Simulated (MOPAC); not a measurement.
# C3H8AlCl (SMILES C[CH](C)[AlH][Cl]): MNDO

Aim: the adiabatic ionisation energy of C3H8AlCl at MNDO, from 2 runs. 

The calculation is run with MOPAC 23.2.5.

7 further runs of the same task are left out: 1 that didn't finish, 6 set aside as unsound or not needed.

## Step 1: Starting point

C3H8AlCl has 13 atoms, charge 0, and is taken as a singlet. As SMILES, `C[CH](C)[AlH][Cl]`. All atoms were displaced at random from a relaxed shape. The run starts from this shape.

Bond lengths: C1–C2 1.514 Å, C2–C3 1.565 Å, C2–Al4 1.970 Å, Al4–Cl5 2.120 Å, C1–H6 1.123 Å, C1–H7 1.104 Å, C1–H8 1.081 Å, C2–H9 1.095 Å, C3–H10 1.069 Å, C3–H11 1.088 Å, C3–H12 1.103 Å, Al4–H13 1.583 Å. Some angles: C1–C2–C3 111.2°, C1–C2–Al4 114.9°, C3–C2–Al4 110.0°, C2–Al4–Cl5 119.1°, C1–C2–H9 109.2°, C3–C2–H9 106.6°, Al4–C2–H9 104.4°, C2–C1–H6 111.1°, C2–C1–H7 111.8°, C2–C1–H8 111.0°.

## Step 2: A geometry optimisation at MNDO

Contents of job.mop:

```
MNDO EF CYCLES=300 GNORM=0.02 PRECISE GRADIENTS DISP AUX(PRECISION=9) THREADS=1
C3H8AlCl optimise

C -1.325136 1 -0.563304 1 0.242723 1
C 0.021079 1 0.109390 1 0.404472 1
C 1.190773 1 -0.917456 1 0.240305 1
Al 0.318801 1 1.664961 1 -0.767788 1
Cl -1.356345 1 2.697750 1 -1.556455 1
H -2.163037 1 0.174033 1 0.369886 1
H -1.435723 1 -1.023003 1 -0.754823 1
H -1.456711 1 -1.349405 1 0.973409 1
H 0.100797 1 0.514473 1 1.419103 1
H 2.148576 1 -0.459031 1 0.367115 1
H 1.155286 1 -1.378578 1 -0.744277 1
H 1.077019 1 -1.721228 1 0.986715 1
H 1.744562 1 2.224617 1 -1.169505 1
```

Launch:

```sh
mopac job.mop
```

job.out:

```text
MOPAC v23.2.5
MNDO CALCULATION RESULTS
[...]
 *  GNORM      - EXIT WHEN GRADIENT NORM DROPS BELOW 0.020
[...]
           Empirical Formula: C3 H8 Al Cl  =    13 atoms
      MOLECULAR POINT GROUP   :   C1
[...]
 CYCLE:     1 TIME:   0.004 TIME LEFT:  2.00D  GRAD.:   115.595 HEAT: -51.69381
[...]
 CYCLE:    88 TIME:   0.000 TIME LEFT:  2.00D  GRAD.:     0.073 HEAT: -62.48738
[...]
     SCF FIELD WAS ACHIEVED
[...]
                              SUM =        -62.48738 KCAL/MOL = FINAL HEAT OF FORMATION
          TOTAL ENERGY            =       -902.07394 EV
          ELECTRONIC ENERGY       =      -2903.35778 EV
          CORE-CORE REPULSION     =       2001.28384 EV
          COSMO AREA              =        144.47 SQUARE ANGSTROMS
          COSMO VOLUME            =        141.52 CUBIC ANGSTROMS
          GRADIENT NORM           =          0.07264          =       0.02015 PER ATOM
          IONIZATION POTENTIAL    =         10.778826 EV
          HOMO LUMO ENERGIES (EV) =        -10.779 -0.266
          NO. OF FILLED LEVELS    =         15
          MOLECULAR WEIGHT        =        106.5307         POINT GROUP:  C1
[...]
                             CARTESIAN COORDINATES
   1    C       -1.336700920    -0.545962569     0.213896527
   2    C        0.032286757     0.133761416     0.334535760
   3    C        1.193216539    -0.867395773     0.257099446
   4   Al        0.297765138     1.579919702    -0.785901346
   5   Cl       -1.316063369     2.701696617    -1.495169579
   6    H       -2.159605284     0.173649624     0.403478408
   7    H       -1.496125795    -0.983165638    -0.793499558
   8    H       -1.453124800    -1.367114555     0.952380926
   9    H        0.073594130     0.603564291     1.353003845
  10    H        2.167624541    -0.367663559     0.439590301
  11    H        1.250487461    -1.361944829    -0.734855237
  12    H        1.095693353    -1.667687585     1.020416255
  13    H        1.554957390     2.052027288    -1.179688187
[...]
              NET ATOMIC CHARGES AND DIPOLE CONTRIBUTIONS
  ATOM NO.   TYPE          CHARGE      No. of ELECS.   s-Pop       p-Pop
    1          C           0.055012        3.9450     1.21740     2.72759
    2          C          -0.298243        4.2982     1.24688     3.05136
    3          C           0.056203        3.9438     1.21763     2.72617
    4         Al           0.865082        2.1349     0.93157     1.20335
    5         Cl          -0.398268        7.3983     1.98068     5.41759
    6          H          -0.004462        1.0045     1.00446
    7          H          -0.012461        1.0125     1.01246
    8          H          -0.008242        1.0082     1.00824
    9          H           0.017970        0.9820     0.98203
   10          H          -0.011243        1.0112     1.01124
   11          H          -0.013443        1.0134     1.01344
   12          H          -0.006011        1.0060     1.00601
[...]
 DIPOLE           X         Y         Z       TOTAL
 POINT-CHG.     1.841    -1.240     0.724     2.335
 HYBRID        -0.365    -0.092     0.248     0.451
 SUM            1.476    -1.332     0.972     2.213
[...]
 * JOB ENDED NORMALLY *
[...]
```

Run time: 0.14 s. Hardware: 1 thread of Intel Xeon 6975P-C (Granite Rapids), shared host.

Steps, from the record of the run:

| step | energy from the first frame kept (eV) | largest force (eV/Å) |
| --- | --- | --- |
| 0 | 0.0000 | 2.3830 |
| 4 | -0.4115 | 0.7470 |
| 8 | -0.4566 | 0.2126 |
| 12 | -0.4622 | 0.1497 |
| 16 | -0.4660 | 0.0649 |
| 20 | -0.4670 | 0.0223 |
| 24 | -0.4672 | 0.0161 |
| 28 | -0.4675 | 0.0110 |
| 32 | -0.4676 | 0.0093 |
| 36 | -0.4677 | 0.0063 |
| 40 | -0.4677 | 0.0050 |
| 44 | -0.4677 | 0.0073 |
| 48 | -0.4677 | 0.0028 |
| 52 | -0.4677 | 0.0013 |
| 56 | -0.4677 | 0.0024 |
| 60 | -0.4678 | 0.0181 |
| 64 | -0.4680 | 0.0055 |
| 68 | -0.4680 | 0.0022 |
| 72 | -0.4680 | 0.0036 |
| 76 | -0.4681 | 0.0022 |
| 80 | -0.4681 | 0.0022 |
| 84 | -0.4681 | 0.0022 |
| 87 | -0.4681 | 0.0022 |

After the run. Bond lengths: C1–C2 1.533 Å, C2–C3 1.535 Å, C2–Al4 1.849 Å, Al4–Cl5 2.089 Å, C1–H6 1.109 Å, C1–H7 1.110 Å, C1–H8 1.110 Å, C2–H9 1.122 Å, C3–H10 1.110 Å, C3–H11 1.110 Å, C3–H12 1.110 Å, Al4–H13 1.399 Å. Some angles: C1–C2–C3 112.5°, C1–C2–Al4 115.3°, C3–C2–Al4 111.8°, C2–Al4–Cl5 121.0°, C1–C2–H9 106.8°, C3–C2–H9 106.9°, Al4–C2–H9 102.5°, C2–C1–H6 111.2°, C2–C1–H7 112.0°, C2–C1–H8 111.7°.

## Step 3: The doublet cation: a structure relaxation at MNDO

Contents of run.mop:

```
GNORM=0.05 CYCLES=300 DISP CHARGE=1 MNDO AUX(PRECISION=6) THREADS=1


C     -1.336701 1    -0.545963 1     0.213897 1
C      0.032287 1     0.133761 1     0.334536 1
C      1.193217 1    -0.867396 1     0.257099 1
Al     0.297765 1     1.579920 1    -0.785901 1
Cl    -1.316063 1     2.701697 1    -1.495170 1
H     -2.159605 1     0.173650 1     0.403478 1
H     -1.496126 1    -0.983166 1    -0.793500 1
H     -1.453125 1    -1.367115 1     0.952381 1
H      0.073594 1     0.603564 1     1.353004 1
H      2.167625 1    -0.367664 1     0.439590 1
H      1.250487 1    -1.361945 1    -0.734855 1
H      1.095693 1    -1.667688 1     1.020416 1
H      1.554957 1     2.052027 1    -1.179688 1
```

Launch:

```sh
mopac run.mop
```

run.out, shortened:

```text
MOPAC v23.2.5
MNDO CALCULATION RESULTS
[...]
 *  GNORM      - EXIT WHEN GRADIENT NORM DROPS BELOW 0.050
[...]
           Empirical Formula: C3 H8 Al Cl  =    13 atoms
      MOLECULAR POINT GROUP   :   C1
[...]
 CYCLE:     1 TIME:   0.004 TIME LEFT:  2.00D  GRAD.:   149.034 HEAT:  176.0616
[...]
 CYCLE:   132 TIME:   0.000 TIME LEFT:  2.00D  GRAD.:     0.050 HEAT:  157.4534
[...]
     SCF FIELD WAS ACHIEVED
[...]
                              SUM =        157.45339 KCAL/MOL = FINAL HEAT OF FORMATION
          TOTAL ENERGY            =       -892.53641 EV
          ELECTRONIC ENERGY       =      -2874.14304 EV
          CORE-CORE REPULSION     =       1981.60664 EV
          COSMO AREA              =        147.27 SQUARE ANGSTROMS
          COSMO VOLUME            =        143.94 CUBIC ANGSTROMS
          GRADIENT NORM           =          0.04989          =       0.01384 PER ATOM
          IONIZATION POTENTIAL    =         15.759986 EV
          ALPHA SOMO LUMO (EV)    =        -15.760 -6.236
          BETA  SOMO LUMO (EV)    =        -17.527 -7.958
          NO. OF ALPHA ELECTRONS  =         15
          NO. OF BETA  ELECTRONS  =         14
          MOLECULAR WEIGHT        =        106.5307         POINT GROUP:  C1
[...]
                             CARTESIAN COORDINATES
[...]
              NET ATOMIC CHARGES AND DIPOLE CONTRIBUTIONS
  ATOM NO.   TYPE          CHARGE      No. of ELECS.   s-Pop       p-Pop
    1          C          -0.004374        4.0044     1.21904     2.78533
    2          C          -0.162734        4.1627     1.28937     2.87337
    3          C           0.000640        3.9994     1.21861     2.78075
    4         Al           1.143331        1.8567     0.92286     0.93381
    5         Cl          -0.241836        7.2418     1.98133     5.26051
    6          H           0.028586        0.9714     0.97141
    7          H           0.049676        0.9503     0.95032
    8          H           0.083447        0.9166     0.91655
    9          H           0.097240        0.9028     0.90276
   10          H           0.029072        0.9709     0.97093
   11          H           0.049002        0.9510     0.95100
   12          H           0.079524        0.9205     0.92048
[...]
                    (S**2)  =    0.757737
[...]
 * JOB ENDED NORMALLY *
[...]
```

Wall time 0.28 s (1 thread of Intel Xeon 6975P-C (Granite Rapids), shared host).

Step by step:

| step | energy from the first frame kept (eV) | largest force (eV/Å) |
| --- | --- | --- |
| 0 | 0.0000 | 4.9278 |
| 6 | -0.6669 | 0.7820 |
| 12 | -0.7591 | 0.2796 |
| 18 | -0.7637 | 0.0288 |
| 24 | -0.7646 | 0.0141 |
| 30 | -0.7647 | 0.0061 |
| 36 | -0.7649 | 0.0049 |
| 42 | -0.7652 | 0.0100 |
| 48 | -0.7653 | 0.0063 |
| 54 | -0.7654 | 0.0088 |
| 60 | -0.7659 | 0.0254 |
| 66 | -0.7694 | 0.1959 |
| 72 | -0.7765 | 0.1219 |
| 78 | -0.7885 | 0.1198 |
| 84 | -0.7964 | 0.1280 |
| 90 | -0.8003 | 0.0564 |
| 96 | -0.8026 | 0.0545 |
| 102 | -0.8049 | 0.0219 |
| 108 | -0.8057 | 0.0257 |
| 114 | -0.8062 | 0.0160 |
| 120 | -0.8069 | 0.0151 |
| 126 | -0.8069 | 0.0044 |
| 131 | -0.8069 | 0.0012 |

After the run. Bond lengths: C1–C2 1.506 Å, C2–C3 1.505 Å, C2–Al4 2.166 Å, Al4–Cl5 2.025 Å, C1–H6 1.111 Å, C1–H7 1.109 Å, C1–H8 1.116 Å, C2–H9 1.111 Å, C3–H10 1.110 Å, C3–H11 1.108 Å, C3–H12 1.116 Å, Al4–H13 1.383 Å. Some angles: C1–C2–C3 120.9°, C1–C2–Al4 103.2°, C3–C2–Al4 106.8°, C2–Al4–Cl5 111.4°, C1–C2–H9 115.2°, C3–C2–H9 114.6°, Al4–C2–H9 89.8°, C2–C1–H6 112.4°, C2–C1–H7 113.5°, C2–C1–H8 107.7°.

## Step 4: Outcome

Level: MNDO.

| quantity | value |
| --- | --- |
| run 1, MNDO: total energy at the end | -33.15061 Eh |
| run 1, MNDO: dipole moment | 2.21 D |
| run 1, MNDO: HOMO energy | -10.78 eV |
| run 1, MNDO: LUMO energy | -0.27 eV |
| run 1, MNDO: HOMO–LUMO gap | 10.51 eV |
| run 1, MNDO: heat of formation | -62.5 kcal/mol |
| doublet cation: total energy at the end | -32.80011 Eh |
| doublet cation: HOMO energy (over α and β) | -15.76 eV |
| doublet cation: LUMO energy (over α and β) | -7.96 eV |
| doublet cation: heat of formation | 157.5 kcal/mol |
| doublet cation: ⟨S²⟩ | 0.758 |
| adiabatic ionisation energy (to the doublet cation, no zero-point term) | 9.538 eV |

The adiabatic ionisation energy (to the doublet cation, no zero-point term) is 9.54 eV (920 kJ/mol). The optimisation (run 1, MNDO) took 87 steps and changed the energy by -0.468 eV. The optimisation (doublet cation) took 131 steps and changed the energy by -0.807 eV.
